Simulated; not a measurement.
# B3Br: a trial structure relaxed

Aim: relax B3Br from this start, random cell without symmetry, and see where it ends.

Method: DFT PBE, scalar-relativistic, plane waves, PAW.

**1. Starting point**

It takes space group P1 (No. 1, triclinic). Conventional cell: a = 3.107 Å, b = 3.988 Å, c = 5.346 Å, α = 68.46°, β = 76.38°, γ = 68.27°. B (site symmetry 1) has 1 B at 1.39 Å as nearest neighbours. B (site symmetry 1) is surrounded by 2 Br at 1.60 to 1.72 Å. B (site symmetry 1) is surrounded by 1 Br at 1.37 Å and 1 B at 1.39 Å. Around Br (site symmetry 1) lie 1 B at 1.37 Å.

Structure file:

```cif
data_structure
_symmetry_space_group_name_H-M 'P 1'
_symmetry_Int_Tables_number 1
_cell_length_a 5.3691
_cell_length_b 3.9883
_cell_length_c 3.1072
_cell_angle_alpha 68.268
_cell_angle_beta 92.328
_cell_angle_gamma 112.162
_cell_volume 56.86
loop_
_atom_site_label
_atom_site_type_symbol
_atom_site_fract_x
_atom_site_fract_y
_atom_site_fract_z
_atom_site_occupancy
B1 B 0.66279 0.17394 0.98501 1
B2 B 0.10763 0.01442 0.20982 1
B3 B 0.76097 0.94764 0.84857 1
Br1 Br 0.02964 0.08924 0.69059 1
```

**2. Coarse relaxation**

Input file input.yaml:

```yaml
crystal:
  lattice:
    - [5.3691222505, 0.0, 0.0]
    - [-1.504514329, 3.6936487587, 0.0]
    - [-0.1262069773, 1.1908711829, 2.867130717]
  atoms:
    - { symbol: B, position: [0.6627895044, 0.1739395009, 0.98500789] }
    - { symbol: B, position: [0.1076271642, 0.0144151661, 0.20982257] }
    - { symbol: B, position: [0.760965885, 0.9476394731, 0.8485660007] }
    - { symbol: Br, position: [0.0296365414, 0.089237086, 0.6905904946] }
basis:
  ecutwfc: 420
kpoints:
  mp_grid: { grid: [4, 6, 6] }
hamiltonian:
  xc: pbe
scf:
  occupations: { method: gaussian, width: 0.1 }
  lower_state_search: "off"
output:
  forces: true
  stress: true
  eigenvalues: true
relax:
  adjacent_minimum: "off"
  f_tol: 0.04
  max_steps: 70
  cell: { stress_tol: 0.4 }
```

On the command line:

```sh
dft run input.yaml --threads 1 --pin off --max-ram 2560MiB --backend cpu --events-out ev --progress --plain --runs-dir out
```

Output:

```text
Warning: RAYON_NUM_THREADS=1 ignored (pool sized by the plan → 1); use --threads N
Engine: dft, aarch64-unknown-linux-gnu
Pseudopotentials: kind: paw
Pseudopotential: B, paw, valence charge 3, recommended cutoff 420 eV (normal), B.paw
Pseudopotential: Br, paw, valence charge 7, recommended cutoff 420 eV (normal), Br.paw
Functional definition: PBE
  parameter kappa = 0.804
  parameter beta = 0.06672455060314922
  exchange = pbe_x(kappa = kappa, mu = beta*pi^2/3)
  correlation = pbe_c(beta = beta)
Crystal: 4 atoms, lattice volume = 56.860 Å³
Basis set: ecut = 420 eV, 1105 PW (Γ), exchange–correlation on 72×54×48 points (8 copies of the dense FFT grid, shifted against one another)
Bands: 12, of which v1, the nominal top of the filled ones, is band 8 counted from 1 (7 counted from 0)
Symmetry: 1 space group operations
Space group: P1 (ITA 1), of the structure as read, at distance tolerance 3.8e-5 Å
k-points: 76 of 144 (time reversal used)
Non-local potential: B, projectors of the file, l = 0: 2, l = 1: 2, l = 2: 1
Non-local potential: Br, projectors of the file, l = 0: 2, l = 1: 2, l = 2: 2
PAW form: soft (Blöchl's): semilocal exchange-correlation on the pseudo side does not see the compensation charge
PAW one-centre angular grid: B, 110 points (default); XC on 64 Gauss nodes
PAW one-centre angular grid: Br, 110 points (default); XC on 64 Gauss nodes
Initial density: superposition of atomic densities (neutral atoms: chi_scale 0, normalization atom), corrected by the library's trained network
Initial wavefunctions: pseudopotential atomic-orbital guess
Functional: x = pbe(κ = 0.804, μ = 0.2195149727645171), c = pbe(β = 0.06672455060314922)
SCF iter   1: F=—  HF=-3230.252529 eV  |F-HF|=—  |Δ(HF+E_count)|=         —  Δρ=1.90e-2  dr2=2.12e-1  ethr=1.77e-3  ⟨swp⟩=8.3  Hψ=8168  notcnv=0
preconditioner: auto → none  [metal: Δε(μ)=0.019 eV  Ē_g=9.143 eV  σ=0.100 eV  W_gap=0.11  n_scr=8 (ndim 8)  ℏωp=18.4 eV  f_vac=0.002  D(μ)=1.72/eV (n_scr^D=10)  sad-step TF]
SCF iter   2: F=—  HF=-3230.227151 eV  |F-HF|=—  |Δ(HF+E_count)|=   2.54e-2  Δρ=1.11e-2  dr2=8.41e-2  ethr=1.32e-3  ⟨swp⟩=1.1  Hψ=1529  notcnv=0
SCF iter   3: F=—  HF=-3230.215211 eV  |F-HF|=—  |Δ(HF+E_count)|=   1.19e-2  Δρ=1.97e-3  dr2=4.15e-3  ethr=5.25e-4  ⟨swp⟩=3.0  Hψ=1766  notcnv=0
SCF iter   4: F=—  HF=-3230.214435 eV  |F-HF|=—  |Δ(HF+E_count)|=   7.75e-4  Δρ=4.56e-4  dr2=2.15e-4  ethr=2.59e-5  ⟨swp⟩=3.0  Hψ=1835  notcnv=0
SCF iter   5: F=—  HF=-3230.214447 eV  |F-HF|=—  |Δ(HF+E_count)|=   1.14e-5  Δρ=1.61e-4  dr2=1.88e-5  ethr=1.35e-6  ⟨swp⟩=2.8  Hψ=1606  notcnv=0
SCF iter   6: F=—  HF=-3230.214464 eV  |F-HF|=—  |Δ(HF+E_count)|=   1.74e-5  Δρ=4.20e-5  dr2=1.48e-6  ethr=1.17e-7  ⟨swp⟩=2.6  Hψ=1593  notcnv=0
SCF iter   7: F=-3230.214464 eV  HF=-3230.214464 eV  |F-HF|=3.38e-9  |Δ(HF+E_count)|=   2.89e-7  Δρ=1.02e-5  dr2=6.03e-8  ethr=6.25e-10  ⟨swp⟩=7.5  Hψ=6515  notcnv=0
SCF 1 converged in 7 iterations: F = -3230.214464 eV  dr2 = 6.03e-8
relax step   1: F+E_penalty+E_count = -3230.21446447 eV  Δ(F+E_penalty+E_count) = +0.000e0 eV  max|allowed force component| = 2.969e1 eV/Å  Δτ_max = 0.0000 Å  P = +78.608 GPa  Ω = 56.860 Å³  (7 SCF iters, dr2 threshold 1.00e-7 eV, accepted)
[... from here on, the SCF cycles and remarks between the steps are left out ...]
relax step   2: F+E_penalty+E_count = -3237.83141826 eV  Δ(F+E_penalty+E_count) = -7.617e0 eV  max|allowed force component| = 1.051e1 eV/Å  Δτ_max = 0.1943 Å  P = +33.778 GPa  Ω = 56.630 Å³  energy of the carried Pulay correction = +1.952e-4 eV  (8 SCF iters, dr2 threshold 4.00e-7 eV, accepted)
relax step   3: F+E_penalty+E_count = -3241.53388571 eV  Δ(F+E_penalty+E_count) = -3.702e0 eV  max|allowed force component| = 6.261e0 eV/Å  Δτ_max = 0.1943 Å  P = +12.904 GPa  Ω = 56.558 Å³  energy of the carried Pulay correction = +2.568e-4 eV  (8 SCF iters, dr2 threshold 4.00e-7 eV, accepted)
relax step   4: F+E_penalty+E_count = -3243.95670314 eV  Δ(F+E_penalty+E_count) = -2.423e0 eV  max|allowed force component| = 3.903e0 eV/Å  Δτ_max = 0.1947 Å  P = +3.939 GPa  Ω = 55.486 Å³  energy of the carried Pulay correction = +1.178e-3 eV  (8 SCF iters, dr2 threshold 4.00e-7 eV, accepted)
relax step   5: F+E_penalty+E_count = -3244.88821907 eV  Δ(F+E_penalty+E_count) = -9.315e-1 eV  max|allowed force component| = 2.114e0 eV/Å  Δτ_max = 0.1210 Å  P = +3.618 GPa  Ω = 53.539 Å³  energy of the carried Pulay correction = +2.898e-3 eV  (6 SCF iters, dr2 threshold 4.00e-7 eV, accepted)
relax step   6: F+E_penalty+E_count = -3245.73107462 eV  Δ(F+E_penalty+E_count) = -8.429e-1 eV  max|allowed force component| = 2.036e0 eV/Å  Δτ_max = 0.1282 Å  P = +4.342 GPa  Ω = 51.676 Å³  energy of the carried Pulay correction = +4.601e-3 eV  (7 SCF iters, dr2 threshold 4.00e-7 eV, accepted)
relax step   7: F+E_penalty+E_count = -3246.27927204 eV  Δ(F+E_penalty+E_count) = -5.482e-1 eV  max|allowed force component| = 1.407e0 eV/Å  Δτ_max = 0.1344 Å  P = +7.456 GPa  Ω = 50.123 Å³  energy of the carried Pulay correction = +6.067e-3 eV  (7 SCF iters, dr2 threshold 4.00e-7 eV, accepted)
relax step   8: F+E_penalty+E_count = -3246.63617710 eV  Δ(F+E_penalty+E_count) = -3.569e-1 eV  max|allowed force component| = 1.110e0 eV/Å  Δτ_max = 0.1875 Å  P = +4.263 GPa  Ω = 51.472 Å³  energy of the carried Pulay correction = +4.792e-3 eV  (7 SCF iters, dr2 threshold 4.00e-7 eV, accepted)
relax step   9: F+E_penalty+E_count = -3246.87167319 eV  Δ(F+E_penalty+E_count) = -2.355e-1 eV  max|allowed force component| = 1.399e0 eV/Å  Δτ_max = 0.1916 Å  P = +0.668 GPa  Ω = 53.514 Å³  energy of the carried Pulay correction = +2.920e-3 eV  (6 SCF iters, dr2 threshold 4.00e-7 eV, accepted)
relax step  10: F+E_penalty+E_count = -3247.03069359 eV  Δ(F+E_penalty+E_count) = -1.590e-1 eV  max|allowed force component| = 1.400e0 eV/Å  Δτ_max = 0.1305 Å  P = -6.406 GPa  Ω = 57.722 Å³  energy of the carried Pulay correction = -7.243e-4 eV  (7 SCF iters, dr2 threshold 4.00e-7 eV, accepted)
relax step  11: F+E_penalty+E_count = -3247.27931221 eV  Δ(F+E_penalty+E_count) = -2.486e-1 eV  max|allowed force component| = 1.715e0 eV/Å  Δτ_max = 0.1942 Å  P = -0.520 GPa  Ω = 59.137 Å³  energy of the carried Pulay correction = -1.891e-3 eV  (8 SCF iters, dr2 threshold 4.00e-7 eV, accepted)
relax step  12: F+E_penalty+E_count = -3247.25780193 eV  Δ(F+E_penalty+E_count) = +2.151e-2 eV  max|allowed force component| = 1.317e0 eV/Å  Δτ_max = 0.1815 Å  P = +1.872 GPa  Ω = 60.035 Å³  energy of the carried Pulay correction = -2.617e-3 eV  (8 SCF iters, dr2 threshold 4.00e-7 eV, rejected (line search))
relax step  13: F+E_penalty+E_count = -3247.41123947 eV  Δ(F+E_penalty+E_count) = -1.319e-1 eV  max|allowed force component| = 5.986e-1 eV/Å  Δτ_max = 0.0908 Å  P = +0.552 GPa  Ω = 59.605 Å³  energy of the carried Pulay correction = -2.270e-3 eV  (9 SCF iters, accepted)
relax step  14: F+E_penalty+E_count = -3247.45908921 eV  Δ(F+E_penalty+E_count) = -4.785e-2 eV  max|allowed force component| = 3.366e-1 eV/Å  Δτ_max = 0.0378 Å  P = +0.597 GPa  Ω = 60.567 Å³  energy of the carried Pulay correction = -3.041e-3 eV  (7 SCF iters, dr2 threshold 4.00e-7 eV, accepted)
relax step  15: F+E_penalty+E_count = -3247.55314948 eV  Δ(F+E_penalty+E_count) = -9.406e-2 eV  max|allowed force component| = 4.747e-1 eV/Å  Δτ_max = 0.0630 Å  P = +0.988 GPa  Ω = 62.376 Å³  energy of the carried Pulay correction = -4.457e-3 eV  (7 SCF iters, dr2 threshold 4.00e-7 eV, accepted)
relax step  16: F+E_penalty+E_count = -3247.68770972 eV  Δ(F+E_penalty+E_count) = -1.346e-1 eV  max|allowed force component| = 9.084e-1 eV/Å  Δτ_max = 0.0958 Å  P = +0.627 GPa  Ω = 64.840 Å³  energy of the carried Pulay correction = -6.318e-3 eV  (7 SCF iters, dr2 threshold 4.00e-7 eV, accepted)
relax step  17: F+E_penalty+E_count = -3247.85864767 eV  Δ(F+E_penalty+E_count) = -1.709e-1 eV  max|allowed force component| = 4.985e-1 eV/Å  Δτ_max = 0.1383 Å  P = -3.119 GPa  Ω = 66.915 Å³  energy of the carried Pulay correction = -7.828e-3 eV  (8 SCF iters, dr2 threshold 4.00e-7 eV, accepted)
relax step  18: F+E_penalty+E_count = -3248.05015463 eV  Δ(F+E_penalty+E_count) = -1.915e-1 eV  max|allowed force component| = 5.157e-1 eV/Å  Δτ_max = 0.2000 Å  P = -3.662 GPa  Ω = 67.496 Å³  energy of the carried Pulay correction = -8.242e-3 eV  (7 SCF iters, dr2 threshold 4.00e-7 eV, accepted)
relax step  19: F+E_penalty+E_count = -3247.99088353 eV  Δ(F+E_penalty+E_count) = +5.927e-2 eV  max|allowed force component| = 1.687e0 eV/Å  Δτ_max = 0.1872 Å  P = +3.946 GPa  Ω = 64.615 Å³  energy of the carried Pulay correction = -6.151e-3 eV  (8 SCF iters, dr2 threshold 4.00e-7 eV, rejected (line search))
relax step  20: F+E_penalty+E_count = -3248.11759975 eV  Δ(F+E_penalty+E_count) = -6.745e-2 eV  max|allowed force component| = 3.591e-1 eV/Å  Δτ_max = 0.0358 Å  P = -1.018 GPa  Ω = 66.045 Å³  energy of the carried Pulay correction = -7.201e-3 eV  (8 SCF iters, accepted)
relax step  21: F+E_penalty+E_count = -3248.15713875 eV  Δ(F+E_penalty+E_count) = -3.954e-2 eV  max|allowed force component| = 1.380e-1 eV/Å  Δτ_max = 0.0617 Å  P = -0.207 GPa  Ω = 64.552 Å³  energy of the carried Pulay correction = -6.104e-3 eV  (7 SCF iters, dr2 threshold 4.00e-7 eV, accepted)
relax step  22: F+E_penalty+E_count = -3248.18867446 eV  Δ(F+E_penalty+E_count) = -3.154e-2 eV  max|allowed force component| = 9.963e-2 eV/Å  Δτ_max = 0.1035 Å  P = +0.078 GPa  Ω = 63.054 Å³  energy of the carried Pulay correction = -4.977e-3 eV  (7 SCF iters, dr2 threshold 4.00e-7 eV, accepted)
relax step  23: F+E_penalty+E_count = -3248.23273854 eV  Δ(F+E_penalty+E_count) = -4.406e-2 eV  max|allowed force component| = 5.164e-1 eV/Å  Δτ_max = 0.1564 Å  P = -1.598 GPa  Ω = 62.030 Å³  energy of the carried Pulay correction = -4.189e-3 eV  (6 SCF iters, dr2 threshold 4.00e-7 eV, accepted)
relax step  24: F+E_penalty+E_count = -3248.30229918 eV  Δ(F+E_penalty+E_count) = -6.956e-2 eV  max|allowed force component| = 6.412e-1 eV/Å  Δτ_max = 0.1063 Å  P = -1.237 GPa  Ω = 59.914 Å³  energy of the carried Pulay correction = -2.520e-3 eV  (6 SCF iters, dr2 threshold 4.00e-7 eV, accepted)
relax step  25: F+E_penalty+E_count = -3248.35561412 eV  Δ(F+E_penalty+E_count) = -5.331e-2 eV  max|allowed force component| = 6.447e-1 eV/Å  Δτ_max = 0.1198 Å  P = +1.107 GPa  Ω = 57.209 Å³  energy of the carried Pulay correction = -2.951e-4 eV  (6 SCF iters, dr2 threshold 4.00e-7 eV, accepted)
relax step  26: F+E_penalty+E_count = -3248.14911820 eV  Δ(F+E_penalty+E_count) = +2.065e-1 eV  max|allowed force component| = 2.141e0 eV/Å  Δτ_max = 0.1989 Å  P = +3.707 GPa  Ω = 55.290 Å³  energy of the carried Pulay correction = +1.348e-3 eV  (6 SCF iters, dr2 threshold 4.00e-7 eV, rejected (line search))
relax step  27: F+E_penalty+E_count = -3248.43362823 eV  Δ(F+E_penalty+E_count) = -7.801e-2 eV  max|allowed force component| = 3.233e-1 eV/Å  Δτ_max = 0.0839 Å  P = +0.337 GPa  Ω = 56.712 Å³  energy of the carried Pulay correction = +1.259e-4 eV  (8 SCF iters, accepted)
relax step  28: F+E_penalty+E_count = -3248.45866676 eV  Δ(F+E_penalty+E_count) = -2.504e-2 eV  max|allowed force component| = 7.227e-2 eV/Å  Δτ_max = 0.0671 Å  P = +0.007 GPa  Ω = 56.021 Å³  energy of the carried Pulay correction = +7.163e-4 eV  (6 SCF iters, dr2 threshold 4.00e-7 eV, accepted)
relax step  29: F+E_penalty+E_count = -3248.46039637 eV  Δ(F+E_penalty+E_count) = -1.730e-3 eV  max|allowed force component| = 1.493e-2 eV/Å  Δτ_max = 0.0284 Å  P = +0.040 GPa  Ω = 55.880 Å³  energy of the carried Pulay correction = +8.377e-4 eV  (6 SCF iters, dr2 threshold 4.00e-7 eV, accepted)
relax step  30: F+E_penalty+E_count = -3248.55676456 eV  Δ(F+E_penalty+E_count) = -9.637e-2 eV  max|allowed force component| = 6.531e-3 eV/Å  Δτ_max = 0.0000 Å  P = +1.331 GPa  Ω = 55.880 Å³  stress off target by 3.44e0 GPa  SCF on the basis re-selected at this cell (its energy is not comparable with the rows above)  (6 SCF iters)
relax step  31: F+E_penalty+E_count = -3248.58925231 eV  Δ(F+E_penalty+E_count) = -3.249e-2 eV  max|allowed force component| = 9.232e-2 eV/Å  Δτ_max = 0.0275 Å  P = +0.353 GPa  Ω = 57.682 Å³  energy of the carried Pulay correction = -1.513e-3 eV  (6 SCF iters, dr2 threshold 4.00e-7 eV, accepted)
relax step  32: F+E_penalty+E_count = -3248.60853073 eV  Δ(F+E_penalty+E_count) = -1.928e-2 eV  max|allowed force component| = 9.873e-2 eV/Å  Δτ_max = 0.0230 Å  P = +0.367 GPa  Ω = 59.473 Å³  energy of the carried Pulay correction = -2.944e-3 eV  (6 SCF iters, dr2 threshold 4.00e-7 eV, accepted)
relax step  33: F+E_penalty+E_count = -3248.61904471 eV  Δ(F+E_penalty+E_count) = -1.051e-2 eV  max|allowed force component| = 7.067e-2 eV/Å  Δτ_max = 0.0155 Å  P = +0.178 GPa  Ω = 61.204 Å³  energy of the carried Pulay correction = -4.233e-3 eV  (6 SCF iters, dr2 threshold 4.00e-7 eV, accepted)
relax step  34: F+E_penalty+E_count = -3248.62098158 eV  Δ(F+E_penalty+E_count) = -1.937e-3 eV  max|allowed force component| = 1.722e-2 eV/Å  Δτ_max = 0.0247 Å  P = +0.030 GPa  Ω = 63.119 Å³  energy of the carried Pulay correction = -5.644e-3 eV  (6 SCF iters, dr2 threshold 4.00e-7 eV, accepted)
relax step  35: F+E_penalty+E_count = -3248.63784838 eV  Δ(F+E_penalty+E_count) = -1.687e-2 eV  max|allowed force component| = 1.403e-2 eV/Å  Δτ_max = 0.0000 Å  P = +0.278 GPa  Ω = 63.119 Å³  stress off target by 5.92e-1 GPa  SCF on the basis re-selected at this cell (its energy is not comparable with the rows above)  (6 SCF iters)
relax step  36: F+E_penalty+E_count = -3248.64172859 eV  Δ(F+E_penalty+E_count) = -3.880e-3 eV  max|allowed force component| = 1.789e-2 eV/Å  Δτ_max = 0.0212 Å  P = +0.097 GPa  Ω = 65.023 Å³  energy of the carried Pulay correction = -1.559e-3 eV  (7 SCF iters, dr2 threshold 4.00e-7 eV, accepted)
relax step  37: F+E_penalty+E_count = -3248.64235767 eV  Δ(F+E_penalty+E_count) = -6.291e-4 eV  max|allowed force component| = 8.542e-3 eV/Å  Δτ_max = 0.0152 Å  P = +0.145 GPa  Ω = 66.892 Å³  energy of the carried Pulay correction = -3.367e-3 eV  (8 SCF iters, accepted)
relax step  38: F+E_penalty+E_count = -3248.64176882 eV  Δ(F+E_penalty+E_count) = +5.888e-4 eV  max|allowed force component| = 4.138e-3 eV/Å  Δτ_max = 0.0072 Å  P = +0.021 GPa  Ω = 67.683 Å³  energy of the carried Pulay correction = -4.251e-3 eV  (7 SCF iters, accepted)
relax step  39: F+E_penalty+E_count = -3248.64752886 eV  Δ(F+E_penalty+E_count) = -5.760e-3 eV  max|allowed force component| = 3.865e-3 eV/Å  Δτ_max = 0.0000 Å  P = +0.035 GPa  Ω = 67.683 Å³  stress off target by 1.47e-1 GPa  SCF on the basis re-selected at this cell (its energy is not comparable with the rows above)  (4 SCF iters)
basis re-selected at this cell: Δ(F+E_penalty+E_count) = -5.760e-3 eV, ΔP = +0.013 GPa vs the last step (what re-selecting the basis moved, of the pressure what is left beyond the Pulay correction that the steps carried, after the strain that the cell walked since its last selection, with what the two solves' SCF thresholds leave and, on support functions, any second-order correction that the steps lacked; it is no measure of the basis error at this ecutwfc). The dense FFT grid was sized anew with the basis: this SCF ran on 40×20×32 points, the steps before it on 40×20×30, so part of this shift can come from that change (see relax.cell in the input reference). This SCF's stress stands 1.47e-1 GPa from its target on what of the cell is left free (relax.cell.stress_tol is 4.00e-1 GPa) and its largest allowed force component is 3.87e-3 eV/Å (relax.f_tol is 4.00e-2 eV/Å): within both
SCF converged after 4 iterations
Free energy (F): -3248.647529 eV
Harris-Foulkes:  -3248.647529 eV  (|F-HF|=4.87e-9)
Internal energy: -3248.647529 eV  (E = F + TS)
E sigma→0 (E₀):  -3248.647529 eV
Fermi energy:    4.590008 eV
--- Per-component energies (eV) ---
  E_band       = -44.299599
  E_kinetic    = 275.408314
  E_local      = -481.940711  (includes V_loc(G=0)·N_el)
  E_nonlocal   = 105.589188
  E_hartree    = 145.060956
  E_xc         = -357.717456
  E_vxc        = -213.731755  (∫ρ·V_xc dr)
  E_paw        = -2482.604076  (= ΣΔE_a)
  E_vpaw       = -19.746869  (= ΣTr[D̂ρ^β])
  E_aug_tail   = -0.000009  (compensation charges beyond the density's cutoff)
  E_ewald      = -452.443735
  E_smearing   = -0.000000  (= −TS)
  E_closure    = 0.000000  (closes the sum)
  Σ components = -3248.647529   (vs F -3248.647529, Δ=0.00e0)
--- Forces (eV/Å), atoms counted from 1 ---
  atom   1  B     -0.00104967    -0.00170154    -0.00161069
  atom   2  B     -0.00019896    -0.00262363     0.00342216
  atom   3  B      0.00330343     0.00298096     0.00203022
  atom   4  Br    -0.00206555     0.00133794    -0.00387338
  max |Σ_I F_I| component: 3.17e-5 eV/Å
--- Stress (GPa, compression-positive) ---
        0.021568       0.044082      -0.013656
        0.044081      -0.063317       0.002721
       -0.013657       0.002721       0.145283
  P = ⅓ Tr σ = 0.0345 GPa (0.345 kbar)
--- Band table (eV; the first three rows and the last of 76) ---
  k-point 0: bands = ["-13.4249", "-7.8285", "-4.3151", "-1.4378", "0.4628", "0.6692", "2.3091", "3.7313", "5.5560", "8.8625", "9.1588", "9.4212"]
  k-point 1: bands = ["-13.4131", "-7.8338", "-4.2878", "-1.6158", "0.4596", "0.6500", "2.1570", "3.7325", "5.8762", "9.1551", "9.1937", "9.4753"]
  k-point 2: bands = ["-13.3894", "-7.8455", "-4.2316", "-1.9101", "0.4535", "0.5508", "1.8714", "3.7349", "6.6023", "9.1475", "9.5424", "9.9014"]
  k-point 75: bands = ["-12.2360", "-6.1814", "-4.4365", "-2.7544", "-1.3601", "-0.7632", "1.1870", "3.3352", "5.2663", "5.4468", "8.3318", "9.9704"]
--- Relaxed structure (36 steps of the walk, 33 accepted, 3 SCFs on fresh bases) ---
  F+E_penalty+E_count = -3248.64752886 eV   max|allowed force component| = 3.865e-3 eV/Å   (the final SCF, on the basis selected at the relaxed cell)
  cell:  # Å, volume = 67.6832 Å³
    - [5.840010162005078, 0.14104557460647557, -0.29797136594927165]
    - [-1.5394334069981732, 2.5084611045991703, 0.09292590609282843]
    - [-0.26510958576899046, 0.8255010230687964, 4.5709349231316745]
  atoms:
    - { symbol: B, position: [0.5148449019569514, 0.022101323654368066, 1.0347099501269683] }
    - { symbol: B, position: [0.3557158696701761, 0.3811427501777827, -0.018929550772432992] }
    - { symbol: B, position: [0.6743890614325454, 0.6995268967952077, 0.9811934931707474] }
    - { symbol: Br, position: [0.016069261940327668, 0.12246025547264214, 0.737013062774718] }
```

Run time: 4.9 min. Hardware: 1 thread of Arm Neoverse V2, shared host; peak memory 0.37 GiB.

Step by step:

| step | energy from step 1 (eV/cell) | largest force component (eV/Å) | pressure (GPa) | volume (Å³) |
| --- | --- | --- | --- | --- |
| 1 | 0.0000 | 29.6937 | 78.61 | 56.86 |
| 2 | -7.6170 | 10.5057 | 33.78 | 56.63 |
| 3 | -11.3194 | 6.2608 | 12.90 | 56.56 |
| 4 | -13.7422 | 3.9027 | 3.94 | 55.49 |
| 5 | -14.6738 | 2.1142 | 3.62 | 53.54 |
| 6 | -15.5166 | 2.0359 | 4.34 | 51.68 |
| 7 | -16.0648 | 1.4072 | 7.46 | 50.12 |
| 8 | -16.4217 | 1.1102 | 4.26 | 51.47 |
| 9 | -16.6572 | 1.3993 | 0.67 | 53.51 |
| 10 | -16.8162 | 1.4000 | -6.41 | 57.72 |
| 11 | -17.0648 | 1.7145 | -0.52 | 59.14 |
| 12 | -17.0433 | 1.3174 | 1.87 | 60.04 |
| 13 | -17.1968 | 0.5986 | 0.55 | 59.60 |
| 14 | -17.2446 | 0.3366 | 0.60 | 60.57 |
| 15 | -17.3387 | 0.4747 | 0.99 | 62.38 |
| 16 | -17.4732 | 0.9084 | 0.63 | 64.84 |
| 17 | -17.6442 | 0.4985 | -3.12 | 66.91 |
| 18 | -17.8357 | 0.5157 | -3.66 | 67.50 |
| 19 | -17.7764 | 1.6865 | 3.95 | 64.61 |
| 20 | -17.9031 | 0.3591 | -1.02 | 66.05 |
| 21 | -17.9427 | 0.1380 | -0.21 | 64.55 |
| 22 | -17.9742 | 0.0996 | 0.08 | 63.05 |
| 23 | -18.0183 | 0.5164 | -1.60 | 62.03 |
| 24 | -18.0878 | 0.6412 | -1.24 | 59.91 |
| 25 | -18.1411 | 0.6447 | 1.11 | 57.21 |
| 26 | -17.9347 | 2.1412 | 3.71 | 55.29 |
| 27 | -18.2192 | 0.3233 | 0.34 | 56.71 |
| 28 | -18.2442 | 0.0723 | 0.01 | 56.02 |
| 29 | -18.2459 | 0.0149 | 0.04 | 55.88 |
| 30 | -18.3423 | 0.0065 | 1.33 | 55.88 |
| 31 | -18.3748 | 0.0923 | 0.35 | 57.68 |
| 32 | -18.3941 | 0.0987 | 0.37 | 59.47 |
| 33 | -18.4046 | 0.0707 | 0.18 | 61.20 |
| 34 | -18.4065 | 0.0172 | 0.03 | 63.12 |
| 35 | -18.4234 | 0.0140 | 0.28 | 63.12 |
| 36 | -18.4273 | 0.0179 | 0.10 | 65.02 |
| 37 | -18.4279 | 0.0085 | 0.15 | 66.89 |
| 38 | -18.4273 | 0.0041 | 0.02 | 67.68 |
| 39 | -18.4331 | 0.0039 | 0.03 | 67.68 |

Step 1 is the start. Steps 30, 35, 39 each repeat the geometry before them on a plane-wave basis chosen anew, so the energy can jump there without any move. Steps 12, 19, 26 were tried and not accepted.

|  | before | after | change |
| --- | --- | --- | --- |
| a (Å) | 5.369 | 5.849 | +8.9 % |
| b (Å) | 3.988 | 2.945 | -26.2 % |
| c (Å) | 3.107 | 4.652 | +49.7 % |
| α (°) | 68.27 | 77.76 | +13.9 % |
| β (°) | 92.33 | 95.89 | +3.9 % |
| γ (°) | 112.16 | 120.20 | +7.2 % |
| volume (Å³/atom) | 14.21 | 16.92 | +19.0 % |
| shortest distance (Å) | 1.371 | 1.611 | +17.5 % |
| space group (0.01 Å) | P1 | P1 | same |

The end holds layers, chains or molecules that no bond joins, and this functional has no dispersion term, so the space between them comes out too large.

[end of part 1 of 2]
